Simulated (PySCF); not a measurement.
# Si₃H₈O₂: a tour of settings

Aim: see how Si₃H₈O₂ (`O[Si@@H]([SiH3])O[SiH3]`) answers to the choice of functional, basis, grid and SCF options.

Programs: PySCF 2.14.0, with density-fitted response routines of our own. Each step states its level of theory. These are calculated values for one molecule, in the gas phase or a continuum, unless marked as measured. Atoms count from 0, in the outputs and in this text.

## 1. Starting geometry

13 atoms, charge 0, multiplicity 1; geometry from: GFN2-xTB.

Bonds of the start (Å): O0–Si1 1.63, Si1–Si2 2.29, Si1–O3 1.63, O3–Si4 1.61, O0–H5 0.95, Si1–H6 1.47, Si2–H7 1.47, Si2–H8 1.47, Si2–H9 1.47, Si4–H10 1.46, Si4–H11 1.46, Si4–H12 1.46.

## 2. Nuclear shieldings: BLYP/pcSseg-1

What the job is given:

```
{"job": {"kind": "nmr", "xc": "BLYP", "basis": "pcSseg-1", "pop": true}, "charge": 0, "multiplicity": 1}
O     -0.492173     1.915160    -1.256388
Si    -0.389622     0.999411     0.082245
Si    -2.074875    -0.534702    -0.136709
O      1.080135     0.285034     0.082358
Si     2.154876    -0.856016     0.464376
H      0.210161     2.505379    -1.520453
H     -0.318313     1.871918     1.261538
H     -3.385598     0.070191     0.129419
H     -1.940917    -1.648286     0.814915
H     -2.175791    -1.161244    -1.462091
H      3.232051    -0.683872    -0.507648
H      2.597635    -0.604360     1.835244
H      1.498041    -2.158127     0.352077
```

Method: GIAO BLYP/pcSseg-1 NMR shielding, non-relativistic, gas phase.

The run is started by

```sh
$ OMP_NUM_THREADS=1 python probes_run.py task.json out
```

This one command runs all jobs of the session in turn.

Standard output:

```text
coarse grid: 12008 points
cycle   1  E = -1023.4192019069  dE =  4.922e-01  |g| = 1.274e+00  |ddm| = 3.330e+00
cycle   2  E = -1022.0101651534  dE =  1.409e+00  |g| = 2.876e+00  |ddm| = 4.621e+00
cycle   3  E = -1023.6806801292  dE = -1.671e+00  |g| = 2.341e-01  |ddm| = 4.149e+00
cycle   4  E = -1023.6877547788  dE = -7.075e-03  |g| = 2.030e-01  |ddm| = 4.678e-01
cycle   5  E = -1023.6948233438  dE = -7.069e-03  |g| = 5.765e-02  |ddm| = 2.014e-01
cycle   6  E = -1023.6955063524  dE = -6.830e-04  |g| = 8.760e-03  |ddm| = 6.814e-02
cycle   7  E = -1023.6955255200  dE = -1.917e-05  |g| = 1.978e-03  |ddm| = 1.317e-02
cycle   8  E = -1023.6955264099  dE = -8.899e-07  |g| = 4.956e-04  |ddm| = 2.929e-03
final grid: 101176 points
cycle   9  E = -1023.7556010508  dE = -1.543e-05  |g| = 5.721e-03  |ddm| = 1.514e-02
cycle  10  E = -1023.7555888041  dE =  1.225e-05  |g| = 1.012e-02  |ddm| = 1.163e-02
cycle  11  E = -1023.7556062575  dE = -1.745e-05  |g| = 1.722e-03  |ddm| = 8.190e-03
cycle  12  E = -1023.7556068587  dE = -6.012e-07  |g| = 2.781e-04  |ddm| = 2.065e-03
cycle  13  E = -1023.7556068726  dE = -1.392e-08  |g| = 1.420e-04  |ddm| = 3.269e-04
cycle  14  E = -1023.7556068759  dE = -3.334e-09  |g| = 2.421e-05  |ddm| = 1.380e-04
cycle  15  E = -1023.7556068761  dE = -1.544e-10  |g| = 4.099e-06  |ddm| = 3.321e-05
converged SCF energy = -1023.7556068761

GIAO shielding tensors (ppm)
atom      isotropic    diamagn.    paramagn.     s11        s22        s33       span
  0 O      263.636     387.261    -123.625    216.669    263.279    310.958     94.289
  1 Si     344.045     879.778    -535.733    315.189    344.140    372.807     57.618
  2 Si     454.091     881.581    -427.490    438.765    456.069    467.439     28.674
  3 O      262.983     401.026    -138.044    190.020    260.547    338.382    148.361
  4 Si     378.059     880.685    -502.626    341.296    344.394    448.488    107.192
  5 H       29.660      31.169      -1.509     22.193     25.241     41.546     19.353
  6 H       25.926      29.805      -3.878     22.606     23.851     31.322      8.716
  7 H       28.645      29.223      -0.578     25.707     26.316     33.911      8.203
  8 H       28.595      30.771      -2.176     25.414     27.085     33.288      7.874
  9 H       28.429      30.311      -1.882     25.629     26.320     33.339      7.710
 10 H       26.583      29.532      -2.950     23.041     24.996     31.711      8.670
 11 H       26.531      29.537      -3.005     23.243     24.826     31.526      8.283
 12 H       26.519      30.753      -4.234     22.936     25.771     30.850      7.915
```

It took 21 s on 1 thread of Arm Neoverse V2, shared host; peak memory 0.65 GiB.

Shifts follow as δ = σ(reference) − σ, with reference shieldings (ppm) from runs at the same level and on the same kind of geometry: ¹H TMS 31.80, ²⁹Si TMS 319.0, ¹⁷O H2O 335.6. The references are single molecules in the gas phase, so shifts against H2O, NH3, PH3, H3PO4 or CFCl3 are not on the usual liquid scales and can be off by tens of ppm. Atoms listed in one row are averaged.

| atoms | environment | σ (ppm) | δ (ppm) |
| --- | --- | --- | --- |
| H6 | hydrogen on a silicon bonded to 2 O, Si | 25.93 | 5.87 |
| H10, H11, H12 | hydrogen on a silicon bonded to O | 26.54 | 5.26 |
| H7, H8, H9 | hydrogen on a silicon bonded to Si | 28.56 | 3.24 |
| H5 | hydrogen on an oxygen bonded to Si | 29.66 | 2.14 |
| O3 | oxygen bonded to 2 Si | 263.0 | 72.6 |
| O0 | oxygen bonded to Si, H | 263.6 | 71.9 |
| Si1 | silicon bonded to 2 O, Si, H | 344.0 | -25.1 |
| Si4 | silicon bonded to O, 3 H | 378.1 | -59.1 |
| Si2 | silicon bonded to Si, 3 H | 454.1 | -135.1 |

Charges from the same density, by scheme (e):

| atoms | Mulliken | IAO | Hirshfeld | ESP fit |
| --- | --- | --- | --- | --- |
| O0 | -0.50 | -0.77 | -0.29 | -0.69 |
| Si1 | 0.86 | 1.07 | 0.38 | 0.69 |
| Si2 | 0.16 | 0.25 | 0.22 | 0.18 |
| O3 | -0.67 | -0.86 | -0.29 | -0.44 |
| Si4 | 0.73 | 0.88 | 0.40 | 0.60 |

Mayer bond orders: O0–Si1 1.11, Si1–Si2 0.90, Si1–O3 0.94, O3–Si4 0.98.

Orbitals, density, ELF and potential are computed afterwards from the orbital file.

Frontier orbitals at BLYP/pcSseg-1, with the share of their density that lies nearest to each atom:

| orbital | energy (eV) | lies on |
| --- | --- | --- |
| HOMO | -6.59 | O3 21 %; H6 20 %; Si2 16 % |
| LUMO | -0.83 | Si1, Si2 about 12 % each; H6, H9 about 10 % each; O3 10 % |

ELF in a plane through or near 3 of the atoms.

Ten even steps from ' ' (0.00) to '@' (1.00):
```
                                                        
                                                        
                                                        
                          ++%%**::                      
                        ::%%@@@@**----..                
                        ..##@@@@######==                
                          ..**++--%%%%==                
        ..--==..  ..++++::..++%%##**--                  
      ..**@@@@##..::##%%##--::--::..                    
      --%%@@@@@@==::##%%%%++::--****==::::....          
      ..**@@@@==::  --**++::..++##==..::--====::        
        ..====..  ..==..      ----  ::..====--::        
            ..**@@@@@@%%..    ::--::::----::..          
            ::@@@@@@@@@@==    ::==++--::..              
            ..%%@@@@@@@@..    ::====::..                
              --##@@%%==        ::::..                  
                                                        
                                                        
                                                        
                                                        
```
The map spans 11.8 Å across and 10.8 Å up, centred on the molecule. Atoms in the plane (x, y in Å): O0 (1.0, 2.1), H5 (0.4, 2.8), H12 (-1.9, -1.8).

On the surface of density 0.002 e/bohr³ the electrostatic potential runs from -1.12 V near O0 to 2.08 V near H5.

## 3. NMR shieldings: PBE0/6-311+G(2d,p)

The job, as its differences from that of step 2:

```diff
@@ -1,2 +1,2 @@
-{"job": {"kind": "nmr", "xc": "BLYP", "basis": "pcSseg-1", "pop": true}, "charge": 0, "multiplicity": 1}
+{"job": {"kind": "nmr", "xc": "PBE0", "basis": "6-311+G(2d,p)", "pop": true}, "charge": 0, "multiplicity": 1}
 O     -0.492173     1.915160    -1.256388
```

Level: GIAO PBE0/6-311+G(2d,p) NMR shielding, non-relativistic, gas phase.

Standard output:

```text
coarse grid: 12008 points
cycle   1  E = -1023.1947897348  dE =  3.728e-01  |g| = 1.028e+00  |ddm| = 2.870e+00
cycle   2  E = -1022.8430472663  dE =  3.517e-01  |g| = 1.693e+00  |ddm| = 1.607e+00
cycle   3  E = -1023.3718027339  dE = -5.288e-01  |g| = 1.084e-01  |ddm| = 1.162e+00
cycle   4  E = -1023.3733450939  dE = -1.542e-03  |g| = 7.042e-02  |ddm| = 1.320e-01
cycle   5  E = -1023.3741756806  dE = -8.306e-04  |g| = 1.707e-02  |ddm| = 4.762e-02
cycle   6  E = -1023.3742248260  dE = -4.915e-05  |g| = 1.561e-03  |ddm| = 1.126e-02
cycle   7  E = -1023.3742253535  dE = -5.275e-07  |g| = 4.922e-04  |ddm| = 2.035e-03
final grid: 101176 points
cycle   8  E = -1023.3911109502  dE = -2.845e-05  |g| = 7.861e-03  |ddm| = 2.251e-02
cycle   9  E = -1023.3910963690  dE =  1.458e-05  |g| = 1.186e-02  |ddm| = 1.006e-02
cycle  10  E = -1023.3911201459  dE = -2.378e-05  |g| = 6.934e-04  |ddm| = 6.752e-03
cycle  11  E = -1023.3911202081  dE = -6.225e-08  |g| = 3.643e-04  |ddm| = 5.897e-04
cycle  12  E = -1023.3911202305  dE = -2.237e-08  |g| = 5.437e-05  |ddm| = 2.241e-04
cycle  13  E = -1023.3911202310  dE = -4.734e-10  |g| = 7.650e-06  |ddm| = 4.190e-05
converged SCF energy = -1023.3911202310

GIAO shielding tensors (ppm)
atom      isotropic    diamagn.    paramagn.     s11        s22        s33       span
  0 O      268.996     389.071    -120.074    220.515    277.453    309.021     88.506
  1 Si     357.531     874.716    -517.185    331.276    353.985    387.332     56.056
  2 Si     467.697     881.670    -413.973    453.771    469.074    480.246     26.475
  3 O      266.514     425.705    -159.191    214.636    255.575    329.330    114.694
  4 Si     388.868     876.572    -487.704    353.520    357.246    455.838    102.318
  5 H       30.264      32.509      -2.245     22.955     25.662     42.174     19.219
  6 H       25.947      28.797      -2.850     22.827     23.959     31.055      8.228
  7 H       28.419      28.824      -0.405     25.507     26.073     33.675      8.168
  8 H       28.380      30.142      -1.762     25.252     26.723     33.164      7.911
  9 H       28.263      29.800      -1.537     25.519     26.170     33.099      7.580
 10 H       26.528      28.984      -2.456     23.168     24.915     31.499      8.331
 11 H       26.467      28.758      -2.291     23.312     24.714     31.373      8.061
 12 H       26.451      29.181      -2.730     22.939     25.678     30.735      7.796
```

Wall time 18 s (1 thread of Arm Neoverse V2, shared host); peak memory 0.82 GiB.

Key values: δ O3 61.3, O0 58.8, Si1 -15.3, Si4 -46.6, H6 6.03, H10 5.49 ppm (means over like atoms).

## 4. Shielding tensors: PBE0/aug-pcSseg-1 in methanol

The job, as its differences from that of step 3:

```diff
@@ -1,2 +1,2 @@
-{"job": {"kind": "nmr", "xc": "PBE0", "basis": "6-311+G(2d,p)", "pop": true}, "charge": 0, "multiplicity": 1}
+{"job": {"kind": "nmr", "xc": "PBE0", "basis": "aug-pcSseg-1", "solvent": "methanol", "pop": true, "scf": {"damp": 0.3}, "grid": 3}, "charge": 0, "multiplicity": 1}
 O     -0.492173     1.915160    -1.256388
```

Level: GIAO PBE0/aug-pcSseg-1 NMR shielding, non-relativistic, IEF-PCM methanol.

Standard output:

```text
damping 0.30 in the first 6 cycles
final grid: 164168 points
cycle   1  E = -1023.1092877975  dE =  3.776e-01  |g| = 9.957e-01  |ddm| = 4.684e+00
cycle   2  E = -1023.1647866253  dE = -5.550e-02  |g| = 8.101e-01  |ddm| = 2.334e+00
cycle   3  E = -1023.2059958586  dE = -4.121e-02  |g| = 6.660e-01  |ddm| = 1.989e+00
cycle   4  E = -1023.2298945796  dE = -2.390e-02  |g| = 5.378e-01  |ddm| = 1.550e+00
cycle   5  E = -1023.2472144661  dE = -1.732e-02  |g| = 4.438e-01  |ddm| = 1.299e+00
cycle   6  E = -1023.1870524154  dE =  6.016e-02  |g| = 7.243e-01  |ddm| = 1.584e+00
cycle   7  E = -1023.0693495305  dE =  1.177e-01  |g| = 1.138e+00  |ddm| = 2.277e+00
cycle   8  E = -1023.2798930698  dE = -2.105e-01  |g| = 4.446e-02  |ddm| = 1.219e+00
cycle   9  E = -1023.2802108405  dE = -3.178e-04  |g| = 1.909e-02  |ddm| = 9.193e-02
cycle  10  E = -1023.2802712610  dE = -6.042e-05  |g| = 2.510e-03  |ddm| = 2.329e-02
cycle  11  E = -1023.2802725339  dE = -1.273e-06  |g| = 2.682e-04  |ddm| = 5.572e-03
cycle  12  E = -1023.2802725529  dE = -1.896e-08  |g| = 7.392e-05  |ddm| = 9.203e-04
cycle  13  E = -1023.2802725538  dE = -9.477e-10  |g| = 1.622e-05  |ddm| = 1.858e-04
converged SCF energy = -1023.2802725538

GIAO shielding tensors (ppm)
atom      isotropic    diamagn.    paramagn.     s11        s22        s33       span
  0 O      273.045     390.524    -117.479    224.164    279.577    315.393     91.229
  1 Si     363.005     873.282    -510.277    338.496    357.835    392.684     54.188
  2 Si     472.692     878.447    -405.755    458.419    474.846    484.811     26.392
  3 O      269.579     415.594    -146.015    212.684    259.457    336.596    123.911
  4 Si     392.677     879.052    -486.375    358.616    359.535    459.879    101.263
  5 H       28.667      30.297      -1.629     20.633     23.400     41.969     21.336
  6 H       25.883      25.365       0.518     22.597     23.891     31.161      8.564
  7 H       28.424      28.515      -0.091     25.401     25.979     33.891      8.490
  8 H       28.325      29.313      -0.988     25.052     26.606     33.317      8.265
  9 H       28.229      29.543      -1.314     25.363     26.030     33.294      7.931
 10 H       26.494      27.781      -1.287     22.994     24.961     31.528      8.534
 11 H       26.460      28.012      -1.553     23.183     24.727     31.469      8.285
 12 H       26.417      29.085      -2.668     22.794     25.711     30.748      7.954
```

It took 35 s on 1 thread of Arm Neoverse V2, shared host; peak memory 0.94 GiB.

This run: σ O3 269.6, O0 273.0, Si1 363.0, Si4 392.7, H6 25.88, H10 26.46 ppm (means over like atoms).

(Continued in part 2 of 2.)
